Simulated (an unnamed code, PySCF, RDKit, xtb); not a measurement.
# C2H2FGaMg: from the formula to a structure, part 2 of 2

Only the formula C2H2FGaMg is given. Aim: find the structure of lowest free energy at 298.15 K, then its properties.

xtb, the unnamed code and PySCF; isolated molecules. The steps go on from the part before.

## (11) The ranking

Energies in kcal/mol from c014a; G adds the thermal terms to the CCSD(T)/def2-SVP + MP2/def2-TZVPP - MP2/def2-SVP energy.

```csv
label,SMILES,spin,PBE0-D3(BJ)/def2-SVP,HF/def2-SVP,MP2/def2-SVP,CCSD(T)/def2-SVP + MP2/def2-TZVPP - MP2/def2-SVP,G,share at equilibrium,T1
c014a,[CH][C]1[MgH][F][Ga]1 ‡,singlet,0.0,0.0,0.0,0.0,0.0,100.0 %,0.013
```

‡ marks the bonded skeleton alone, with all bonds drawn single: no Lewis structure was assigned that passes a check against the bond lengths.

Lowest found: c014a, `[CH][C]1[MgH][F][Ga]1` ‡, a singlet of point group Cs. Bond lengths: C1–C2 1.233 Å, F3–Ga4 2.004 Å, C1–Mg5 2.181 Å, F3–Mg5 1.908 Å, C2–H6 1.078 Å, Mg5–H7 1.700 Å. Angles: C2–C1–Mg5 156.1°, Ga4–F3–Mg5 104.9°, C1–Mg5–F3 87.8°, C1–C2–H6 179.3°, C1–Mg5–H7 139.0°, F3–Mg5–H7 133.1°.

```xyz
7

C    -2.1144    1.8012   -0.0761
C    -2.2420    2.2313    1.0718
F    -1.2706    1.5174   -2.7755
Ga   -0.6743    2.9673   -1.5268
Mg   -2.4718    0.4486   -1.7490
H    -2.3449    2.6176    2.0729
H    -3.3774   -0.9462   -2.1015
```

‡ marks the bonded skeleton alone, with all bonds drawn single: no Lewis structure was assigned that passes a check against the bond lengths.

## (12) Density, orbitals and dipole (PBE0/def2-TZVPD)

input.yaml reads:

```yaml
crystal:
  periodic: [false, false, false]
  atoms:
    - {symbol: C, position_ang: [-2.114438, 1.801192, -0.076148]}
    - {symbol: C, position_ang: [-2.242028, 2.231318, 1.071800]}
    - {symbol: F, position_ang: [-1.270578, 1.517444, -2.775477]}
    - {symbol: Ga, position_ang: [-0.674290, 2.967320, -1.526756]}
    - {symbol: Mg, position_ang: [-2.471774, 0.448630, -1.749042]}
    - {symbol: H, position_ang: [-2.344875, 2.617648, 2.072877]}
    - {symbol: H, position_ang: [-3.377422, -0.946206, -2.101473]}
basis:
  gaussian: {orbitals: def2-TZVPD}
hamiltonian: {xc: pbe0}
output: {forces: true, orbitals: {seedname: orbitals}}
```

Launch:

```bash
$ dft run input.yaml --threads 2 --pin off --max-ram 4350MiB --events-out events.jsonl --progress --plain --runs-dir runs
```

Log, cut to the lines that bear on the results:

```text
Warning: RAYON_NUM_THREADS=2 ignored (pool sized by the plan → 2); use --threads N
Functional definition: PBE0
  name "PBE0"
[...]
1379 factors; their error is unknown
[...]
mean field -62633.22776664 eV, -2301.7286660975 hartree, gradient 1.7e-5 eV, S^2 0.000000; 0 other end points of the search recorded, 0 dependent functions left out
[...]
reference -62633.22781060 eV, -2301.7286677130 hartree; 33, 33 occupied and 188, 188 virtual orbitals, 1379 factors
Total energy: -62633.22781060 eV, -2301.7286677130 hartree
Atom 0 at    -2.114438     1.801192    -0.076148 Å, force    -0.110360     0.278145     0.813352 eV/Å
Atom 1 at    -2.242028     2.231318     1.071800 Å, force     0.074162    -0.218591    -0.607092 eV/Å
Atom 2 at    -1.270578     1.517444    -2.775477 Å, force    -0.019073    -0.052566    -0.051648 eV/Å
Atom 3 at    -0.674290     2.967320    -1.526756 Å, force    -0.049785    -0.029731     0.070324 eV/Å
Atom 4 at    -2.471774     0.448630    -1.749042 Å, force     0.077632     0.158455     0.104454 eV/Å
Atom 5 at    -2.344875     2.617648     2.072877 Å, force     0.036854    -0.121298    -0.325963 eV/Å
Atom 6 at    -3.377422    -0.946206    -2.101473 Å, force    -0.009430    -0.014415    -0.003426 eV/Å
Dipole moment:     0.256347     0.529052     0.356386 e Å
```

It took 8.1 s on 2 threads of Arm Neoverse V2, shared host; peak memory 0.66 GiB.

## (13) Frequencies after a tight-binding relaxation (GFN2-xTB)

start.xyz reads:

```xyz
7
c014a
C     -2.114438     1.801192    -0.076148
C     -2.242028     2.231318     1.071800
F     -1.270578     1.517444    -2.775477
Ga    -0.674290     2.967320    -1.526756
Mg    -2.471774     0.448630    -1.749042
H     -2.344875     2.617648     2.072877
H     -3.377422    -0.946206    -2.101473
```

Launch:

```bash
$ xtb start.xyz --gfn 2 --ohess tight
```

Log, cut to the lines that bear on the results:

```text
* xtb version 6.7.1
[...]
          :  # basis functions                  34          :
[...]
          :  # electrons                        22          :
[...]
          :  Hamiltonian                  GFN2-xTB          :
[...]
          :  net charge                          0          :
          :  unpaired electrons                  0          :
[...]
   *** convergence criteria satisfied after 15 iterations ***
[...]
   *** GEOMETRY OPTIMIZATION CONVERGED AFTER 11 ITERATIONS ***
[...]
   *** convergence criteria satisfied after 3 iterations ***
[...]
         ::                     SUMMARY                     ::
         :::::::::::::::::::::::::::::::::::::::::::::::::::::
         :: total energy             -11.823565855923 Eh    ::
         :: gradient norm              0.000316001215 Eh/a0 ::
         :: HOMO-LUMO gap              4.739936409357 eV    ::
         ::.................................................::
         :: SCC energy               -11.953470585494 Eh    ::
         :: -> isotropic ES            0.070328826351 Eh    ::
         :: -> anisotropic ES          0.005714783627 Eh    ::
         :: -> anisotropic XC          0.006831420119 Eh    ::
         :: -> dispersion             -0.004452068501 Eh    ::
         :: repulsion energy           0.129904729571 Eh    ::
         :: add. restraining           0.000000000000 Eh    ::
         :: total charge              -0.000000000000 e     ::
         :::::::::::::::::::::::::::::::::::::::::::::::::::::
[...]
        11        2.0000           -0.3661787              -9.9642 (HOMO)
        12                         -0.1919891              -5.2243 (LUMO)
[...]
     #   Z          covCN         q      C6AA      α(0)
     1   6          2.274    -0.205    35.630     9.680
     2   6          1.914    -0.095    33.722     9.378
     3   9          1.252    -0.384    13.312     4.311
     4  31          1.592     0.371   214.950    33.245
     5  12          2.760     0.427   106.235    24.030
     6   1          0.927     0.037     2.489     2.467
     7   1          0.852    -0.152     7.832     4.385
[...]
          | TOTAL ENERGY              -11.823565855919 Eh   |
          | TOTAL ENTHALPY            -11.790572046082 Eh   |
          | TOTAL FREE ENERGY         -11.835000646339 Eh   |
          | GRADIENT NORM               0.000315925911 Eh/α |
[...]
```

## (14) Electronic excitations (TD-PBE0/def2-SVPD)

An in-house driver calls PySCF's response routines at TD-PBE0/def2-SVPD; it has no typed input.

Log:

```text
coarse grid: 34256 points
cycle   1  E = -2301.1098513649  dE = -3.856e-01  |g| = 7.342e-01  |ddm| = 4.127e+00
cycle   2  E = -2300.9330558168  dE =  1.768e-01  |g| = 1.254e+00  |ddm| = 1.753e+00
cycle   3  E = -2301.2094186298  dE = -2.764e-01  |g| = 1.489e-01  |ddm| = 1.090e+00
cycle   4  E = -2301.2136968634  dE = -4.278e-03  |g| = 5.163e-02  |ddm| = 3.256e-01
cycle   5  E = -2301.2140706792  dE = -3.738e-04  |g| = 3.227e-02  |ddm| = 1.298e-01
cycle   6  E = -2301.2143344385  dE = -2.638e-04  |g| = 4.457e-03  |ddm| = 5.604e-02
cycle   7  E = -2301.2143404714  dE = -6.033e-06  |g| = 4.158e-04  |ddm| = 2.067e-02
final grid: 69584 points
cycle   8  E = -2301.2142198377  dE = -1.028e-07  |g| = 5.058e-04  |ddm| = 3.415e-03
cycle   9  E = -2301.2142197410  dE =  9.673e-08  |g| = 8.035e-04  |ddm| = 2.440e-03
cycle  10  E = -2301.2142198735  dE = -1.326e-07  |g| = 2.046e-04  |ddm| = 1.693e-03
cycle  11  E = -2301.2142198835  dE = -9.953e-09  |g| = 1.211e-05  |ddm| = 3.655e-04
cycle  12  E = -2301.2142198835  dE = -2.638e-11  |g| = 3.883e-06  |ddm| = 3.311e-05
converged SCF energy = -2301.2142198835

Static polarisability (au): isotropic 83.758, principal 64.922 87.737 98.615

Singlet excitations
state   eV       nm        f      main configurations
  1   4.3985    281.9   0.04296   H->L 0.93
  2   4.6936    264.2   0.02775   H-1->L 0.97
  3   5.0786    244.1   0.12779   H->L+1 0.65, H-2->L 0.24
  4   5.3491    231.8   0.11006   H-1->L+1 0.91
  5   5.4973    225.5   0.00441   H-2->L+1 0.92
  6   5.7711    214.8   0.06624   H->L+2 0.81, H-2->L 0.14
  7   5.8187    213.1   0.10051   H->L+3 0.87
  8   5.9013    210.1   0.13814   H-2->L 0.49, H->L+1 0.19, H->L+2 0.14

Triplet excitations (Tamm-Dancoff, eV): 3.1159 3.8157 4.5858
```

The roots found:

```csv
excited state,energy (eV),strength
1,4.399,0.0430
2,4.694,0.0278
3,5.079,0.1278
4,5.349,0.1101
5,5.497,0.0044
6,5.771,0.0662
7,5.819,0.1005
8,5.901,0.1381
```

## (15) NMR shieldings (GIAO PBE0/pcSseg-1)

An in-house driver calls PySCF's response routines at GIAO PBE0/pcSseg-1; it has no typed input.

Log:

```text
coarse grid: 34256 points
cycle   1  E = -2301.2805977147  dE = -3.985e-01  |g| = 1.102e+00  |ddm| = 2.741e+00
cycle   2  E = -2301.0652864049  dE =  2.153e-01  |g| = 1.592e+00  |ddm| = 1.634e+00
cycle   3  E = -2301.4148285848  dE = -3.495e-01  |g| = 2.504e-01  |ddm| = 1.065e+00
cycle   4  E = -2301.4240178526  dE = -9.189e-03  |g| = 8.079e-02  |ddm| = 2.233e-01
cycle   5  E = -2301.4247029649  dE = -6.851e-04  |g| = 3.954e-02  |ddm| = 9.151e-02
cycle   6  E = -2301.4250921289  dE = -3.892e-04  |g| = 7.535e-03  |ddm| = 3.248e-02
cycle   7  E = -2301.4251056028  dE = -1.347e-05  |g| = 9.922e-04  |ddm| = 8.510e-03
cycle   8  E = -2301.4251057980  dE = -1.952e-07  |g| = 1.763e-04  |ddm| = 1.146e-03
final grid: 69584 points
cycle   9  E = -2301.4250199744  dE = -1.359e-07  |g| = 2.515e-04  |ddm| = 1.056e-03
cycle  10  E = -2301.4250199521  dE =  2.232e-08  |g| = 3.812e-04  |ddm| = 5.660e-04
cycle  11  E = -2301.4250199879  dE = -3.578e-08  |g| = 9.829e-05  |ddm| = 3.941e-04
cycle  12  E = -2301.4250199902  dE = -2.336e-09  |g| = 2.317e-05  |ddm| = 8.562e-05
cycle  13  E = -2301.4250199903  dE = -1.191e-10  |g| = 7.425e-06  |ddm| = 2.237e-05
converged SCF energy = -2301.4250199903

GIAO shielding tensors (ppm)
atom      isotropic    diamagn.    paramagn.     s11        s22        s33       span
  0 C       71.141     280.185    -209.045    -41.885    -29.540    284.847    326.732
  1 C       30.307     256.358    -226.051    -31.795    -25.382    148.098    179.894
  2 F      255.372     476.977    -221.605    108.624    309.875    347.617    238.993
  3 Ga    1970.974    2634.906    -663.932   1765.321   1891.342   2256.257    490.936
  4 Mg     511.372     707.774    -196.402    438.329    474.397    621.391    183.062
  5 H       26.714      31.224      -4.510     23.617     24.084     32.440      8.823
  6 H       26.932      26.531       0.400     24.177     24.331     32.287      8.110
```

Isotropic shieldings (absolute, not shifts):

```csv
atoms,shielding (ppm)
C1,71.1
C2,30.3
F3,255.4
Ga4,1971.0
Mg5,511.4
H6,26.71
H7,26.93
```

## (16) The cation at the same geometry (PBE0/def2-TZVPD)

input.yaml reads:

```yaml
crystal:
  periodic: [false, false, false]
  atoms:
    - symbol: C
      position_ang: [-2.114438, 1.801192, -0.076148]
    - symbol: C
      position_ang: [-2.242028, 2.231318, 1.071800]
    - symbol: F
      position_ang: [-1.270578, 1.517444, -2.775477]
    - symbol: Ga
      position_ang: [-0.674290, 2.967320, -1.526756]
    - symbol: Mg
      position_ang: [-2.471774, 0.448630, -1.749042]
    - symbol: H
      position_ang: [-2.344875, 2.617648, 2.072877]
    - symbol: H
      position_ang: [-3.377422, -0.946206, -2.101473]
basis:
  gaussian: {orbitals: def2-TZVPD}
total_charge: 1
magnetization: {spin_polarized: true, initial_magnetization: 1}
hamiltonian: {xc: pbe0}
```

Launch:

```bash
$ dft run input.yaml --threads 2 --pin off --max-ram 4350MiB --events-out events.jsonl --progress --plain --runs-dir runs
```

Log:

```text
Warning: RAYON_NUM_THREADS=2 ignored (pool sized by the plan → 2); use --threads N
[... 2 set-up lines as earlier in the session ...]
  parameter a = 0.25
  parameter kappa = 0.804
  parameter beta = 0.06672455060314922
  exchange = (1 - a)*pbe_x(kappa = kappa, mu = beta*pi^2/3) + a*exact_x
  correlation = pbe_c(beta = beta)
1379 factors; their error is unknown
mean field evaluation 1: about -62602.0868 eV, gradient 7.1e1 eV
mean field evaluation 2: about -62470.1712 eV, gradient 1.6e2 eV
mean field evaluation 4: about -62619.1053 eV, gradient 2.6e1 eV
mean field evaluation 8: about -62623.8048 eV, gradient 4.1e0 eV
mean field evaluation 16: about -62623.9855 eV, gradient 2.3e-2 eV
mean field evaluation 32: about -62623.1772 eV, gradient 5.6e0 eV
mean field -62624.33902375 eV, -2301.4020108212 hartree, gradient 6.3e-5 eV, S^2 0.766022; 6 other end points of the search recorded, 0 dependent functions left out
reference -62624.33906623 eV, -2301.4020123824 hartree; 33, 32 occupied and 188, 189 virtual orbitals, 1379 factors
Total energy: -62624.33906623 eV, -2301.4020123824 hartree
```

Wall time 30 s (2 threads of Arm Neoverse V2, shared host); peak memory 0.84 GiB.

Difference from the parent: 8.89 eV.

## (17) The anion at the same geometry (PBE0/def2-TZVPD)

input.yaml, as its differences from that of step 16:

```diff
@@ -18,5 +18,11 @@
 basis:
-  gaussian: {orbitals: def2-TZVPD}
-total_charge: 1
-magnetization: {spin_polarized: true, initial_magnetization: 1}
-hamiltonian: {xc: pbe0}
+  gaussian:
+    orbitals: def2-TZVPD
+total_charge: -1
+magnetization:
+  spin_polarized: true
+  initial_magnetization: 1
+hamiltonian:
+  xc: {name: PBE0}
+scf:
+  lower_state_search: "off"
```

Launch:

```bash
$ dft run input.yaml --threads 2 --pin off --max-ram 4350MiB --events-out events.jsonl --progress --plain --runs-dir runs
```

Log, cut to the lines that bear on the results:

```text
Warning: RAYON_NUM_THREADS=2 ignored (pool sized by the plan → 2); use --threads N
[... 2 set-up lines as earlier in the session ...]
[...]
1379 factors; their error is unknown
[...]
mean field -62633.44515643 eV, -2301.7366550250 hartree, gradient 1.9e-6 eV, S^2 0.756266; 0 other end points of the search recorded, 0 dependent functions left out
reference -62633.44519940 eV, -2301.7366566041 hartree; 34, 33 occupied and 187, 188 virtual orbitals, 1379 factors
Total energy: -62633.44519940 eV, -2301.7366566041 hartree
Checks for a lower state left out: stability, starts, cluster_reference, orbital_swaps, neighbouring_geometries, increment
```

It took 28 s on 2 threads of Arm Neoverse V2, shared host; peak memory 1.1 GiB.

Parent less the species with the added electron: 0.22 eV.

## (18) The triplet at the same geometry (PBE0/def2-TZVPD)

input.yaml reads:

```yaml
crystal:
  periodic: [false, false, false]
  atoms:
    - {symbol: C, position_ang: [-2.114438, 1.801192, -0.076148]}
    - {symbol: C, position_ang: [-2.242028, 2.231318, 1.071800]}
    - {symbol: F, position_ang: [-1.270578, 1.517444, -2.775477]}
    - {symbol: Ga, position_ang: [-0.674290, 2.967320, -1.526756]}
    - {symbol: Mg, position_ang: [-2.471774, 0.448630, -1.749042]}
    - {symbol: H, position_ang: [-2.344875, 2.617648, 2.072877]}
    - {symbol: H, position_ang: [-3.377422, -0.946206, -2.101473]}
basis:
  gaussian: {orbitals: def2-TZVPD}
hamiltonian: {xc: {name: PBE0}}
magnetization: {spin_polarized: true, initial_magnetization: 2}
```

Launch:

```bash
$ dft run input.yaml --threads 2 --pin off --max-ram 4350MiB --events-out events.jsonl --progress --plain --runs-dir runs
```

Log, cut to the lines that bear on the results:

```text
Warning: RAYON_NUM_THREADS=2 ignored (pool sized by the plan → 2); use --threads N
[... 7 set-up lines as earlier in the session ...]
1379 factors; their error is unknown
mean field evaluation 1: about -62613.7779 eV, gradient 5.3e1 eV
mean field evaluation 2: about -62472.3271 eV, gradient 1.3e2 eV
mean field evaluation 4: about -62623.7870 eV, gradient 3.1e1 eV
mean field evaluation 8: about -62629.8499 eV, gradient 5.8e-1 eV
mean field evaluation 16: about -62630.0769 eV, gradient 5.0e-3 eV
mean field -62630.07686024 eV, -2301.6128724231 hartree, gradient 2.5e-5 eV, S^2 2.009042; 2 other end points of the search recorded, 0 dependent functions left out
reference -62630.07690599 eV, -2301.6128741044 hartree; 34, 32 occupied and 187, 189 virtual orbitals, 1379 factors
Total energy: -62630.07690599 eV, -2301.6128741044 hartree
```

Run time: 15 s. Hardware: 2 threads of Arm Neoverse V2, shared host; peak memory 0.84 GiB.

It lies 3.15 eV above the singlet.

## (19) Summary of results

This closing draws on all 2 parts.

```
                                                       quantity                                                                     value
                                         lowest structure found                                      [CH][C]1[MgH][F][Ga]1 ‡, singlet, Cs
                                                         funnel  45 starts, 30 minima at GFN2-xTB, 19 screening runs, 6 relaxed, 1 ranked
harmonic wavenumbers, lowest and highest (PBE0-D3(BJ)/def2-SVP)                                                          76 and 3447 cm⁻¹
                            rotational constants, same geometry                                              0.1047, 0.0818, 0.04592 cm⁻¹
                                dipole moment (PBE0/def2-TZVPD)                                                                    3.30 D
                                  HOMO energy (PBE0/def2-TZVPD)                                                                  -7.11 eV
                                  LUMO energy (PBE0/def2-TZVPD)                                                                  -1.74 eV
                                HOMO–LUMO gap (PBE0/def2-TZVPD)                                                                   5.37 eV
                          lowest excitation (TD-PBE0/def2-SVPD)                                                       4.40 eV (f = 0.043)
                   strongest of the states computed, same level                                                       5.90 eV (f = 0.138)
            lowest triplet excitation, same level, Tamm-Dancoff                                                                   3.12 eV
                                     vertical ionisation energy                                                                   8.89 eV
                                     vertical electron affinity                                                                   0.22 eV
                                  vertical triplet less singlet                                                                  +3.15 eV
```

What this shows: The lowest structure found is `[CH][C]1[MgH][F][Ga]1` ‡. Only this structure reached the final ranking, so no rival was compared at the last level. 4 minima inside the window were never screened. Lowest found is not proven lowest: the search is finite, and each finalist counts with one conformer. Patterns outside the rules of the enumeration were met only by chance. Bonds to the alkali or alkaline-earth atom are largely ionic, and its place along soft bends is ill-defined.

‡ marks the bonded skeleton alone, with all bonds drawn single: no Lewis structure was assigned that passes a check against the bond lengths.
